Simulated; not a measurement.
**CH5AlFN (SMILES C[NH][AlH][F]) at PBE/def2-SVP**

Aim: the vertical ionisation energy of CH5AlFN at PBE/def2-SVP, from 2 runs. 

The results are computed with an electronic-structure code.

122 further runs of the same task are left out: 122 set aside as unsound or not needed. Runs told in other sessions of the task aren't counted.

## (1) The system as given

CH5AlFN has 9 atoms, charge 0, and is taken as a singlet. As SMILES, `C[NH][AlH][F]`. Geometry: relaxed at PBE0-D4/def2-TZVP. This is one conformer, not always the lowest.

Bond lengths: C1–N2 1.448 Å, N2–Al3 1.758 Å, Al3–F4 1.652 Å, C1–H5 1.096 Å, C1–H6 1.093 Å, C1–H7 1.096 Å, N2–H8 1.009 Å, Al3–H9 1.571 Å. Some angles: C1–N2–Al3 127.2°, N2–Al3–F4 117.9°, C1–N2–H8 112.3°, Al3–N2–H8 120.5°, N2–C1–H5 112.3°, N2–C1–H6 110.0°, N2–C1–H7 112.3°, N2–Al3–H9 122.1°, F4–Al3–H9 120.1°, H5–C1–H6 107.1°.

## (2) A single-point energy at PBE/def2-SVP

molecule.yaml

```yaml
crystal:
  periodic: [false, false, false]
  atoms:
    - symbol: C
      position_ang: [-0.498500, 0.834500, -0.836100]
    - symbol: N
      position_ang: [-0.009500, -0.442400, -0.359300]
    - symbol: Al
      position_ang: [0.650300, -0.801700, 1.230200]
    - symbol: F
      position_ang: [1.143100, -2.349500, 1.529300]
    - symbol: H
      position_ang: [-1.557500, 0.796500, -1.116400]
    - symbol: H
      position_ang: [-0.401400, 1.589000, -0.050800]
    - symbol: H
      position_ang: [0.064700, 1.198400, -1.703100]
    - symbol: H
      position_ang: [-0.081000, -1.165900, -1.058800]
    - symbol: H
      position_ang: [0.778300, 0.294800, 2.347800]
basis:
  gaussian:
    orbitals: def2-SVP
hamiltonian:
  xc: {name: PBE}
accuracy: high
output: {orbitals: {seedname: orbitals}}
```

Launch:

```console
$ dft run molecule.yaml --threads 1 --pin off --max-ram 2610MiB --events-out events.jsonl --progress --plain --runs-dir runs
```

Log:

```text
Warning: RAYON_NUM_THREADS=1 ignored (pool sized by the plan → 1); use --threads N
Functional definition: PBE
  name "PBE"
  parameter kappa = 0.804
  parameter beta = 0.06672455060314922
  exchange = pbe_x(kappa = kappa, mu = beta*pi^2/3)
  correlation = pbe_c(beta = beta)
1942 factors; integrals over basis functions are off by at most 8.1e-9 eV
mean field evaluation 1: about -11897.3422 eV, gradient 7.3e1 eV
mean field evaluation 2: about -11847.7864 eV, gradient 1.5e2 eV
mean field evaluation 4: about -11908.4434 eV, gradient 1.6e1 eV
mean field evaluation 8: about -11908.8415 eV, gradient 2.4e-1 eV
mean field evaluation 16: about -11908.8417 eV, gradient 1.5e-5 eV
mean field -11908.84167536 eV, -437.6418594667 hartree, gradient 3.4e-8 eV, S^2 0.000000; 0 other end points of the search recorded, 0 dependent functions left out
reference -11908.84167930 eV, -437.6418596114 hartree; 20, 20 occupied and 65, 65 virtual orbitals, 1942 factors
Total energy: -11908.84167930 eV, -437.6418596114 hartree
```

Wall time 5.7 s (1 thread of Arm Neoverse V2, shared host); peak memory 0.22 GiB.

## (3) The doublet cation, same level

in.yaml

```yaml
crystal:
  periodic: [false, false, false]
  atoms:
    - {symbol: C, position_ang: [-0.498500, 0.834500, -0.836100]}
    - {symbol: N, position_ang: [-0.009500, -0.442400, -0.359300]}
    - {symbol: Al, position_ang: [0.650300, -0.801700, 1.230200]}
    - {symbol: F, position_ang: [1.143100, -2.349500, 1.529300]}
    - {symbol: H, position_ang: [-1.557500, 0.796500, -1.116400]}
    - {symbol: H, position_ang: [-0.401400, 1.589000, -0.050800]}
    - {symbol: H, position_ang: [0.064700, 1.198400, -1.703100]}
    - {symbol: H, position_ang: [-0.081000, -1.165900, -1.058800]}
    - {symbol: H, position_ang: [0.778300, 0.294800, 2.347800]}
basis:
  gaussian: {orbitals: def2-SVP}
total_charge: 1
hamiltonian: {xc: pbe}
accuracy: high
magnetization: {spin_polarized: true, initial_magnetization: 1}
output: {orbitals: {seedname: orbitals}}
```

Launch:

```console
$ dft run in.yaml --threads 1 --pin off --max-ram 2610MiB --events-out events.jsonl --progress --plain --runs-dir runs
```

Log:

```text
Warning: RAYON_NUM_THREADS=1 ignored (pool sized by the plan → 1); use --threads N
Functional definition: PBE
  name "PBE"
  parameter kappa = 0.804
  parameter beta = 0.06672455060314922
  exchange = pbe_x(kappa = kappa, mu = beta*pi^2/3)
  correlation = pbe_c(beta = beta)
1943 factors; integrals over basis functions are off by at most 8.1e-9 eV
mean field evaluation 1: about -11870.8566 eV, gradient 7.8e1 eV
mean field evaluation 2: about -11708.3193 eV, gradient 1.8e2 eV
mean field evaluation 4: about -11881.4905 eV, gradient 6.0e1 eV
mean field evaluation 8: about -11899.6933 eV, gradient 2.3e-1 eV
mean field evaluation 16: about -11899.6893 eV, gradient 3.0e-4 eV
mean field evaluation 32: about -11899.5388 eV, gradient 1.9e0 eV
mean field -11899.68927528 eV, -437.3055149674 hartree, gradient 5.2e-8 eV, S^2 0.752601; 5 other end points of the search recorded, 0 dependent functions left out
reference -11899.68927927 eV, -437.3055151141 hartree; 20, 19 occupied and 65, 66 virtual orbitals, 1943 factors
Total energy: -11899.68927927 eV, -437.3055151141 hartree
```

Wall time 12 s (1 thread of Arm Neoverse V2, shared host); peak memory 0.28 GiB.

## (4) Results

Level: PBE/def2-SVP.

| quantity | value |
| --- | --- |
| singlet CH5AlFN: total energy | -437.64186 Eh |
| singlet CH5AlFN: HOMO energy | -5.55 eV |
| singlet CH5AlFN: LUMO energy | -0.69 eV |
| singlet CH5AlFN: HOMO–LUMO gap | 4.86 eV |
| doublet cation: total energy | -437.30552 Eh |
| doublet cation: HOMO energy (highest over α and β) | -13.10 eV |
| doublet cation: LUMO energy (lowest over α and β) | -12.75 eV |
| doublet cation: ⟨S²⟩ | 0.753 |
| vertical ionisation energy (to the doublet cation) | 9.152 eV |

Removing an electron at fixed nuclei costs 9.15 eV (883 kJ/mol). The negative HOMO energy of the first species, 5.55 eV, lies 3.60 eV below that difference.
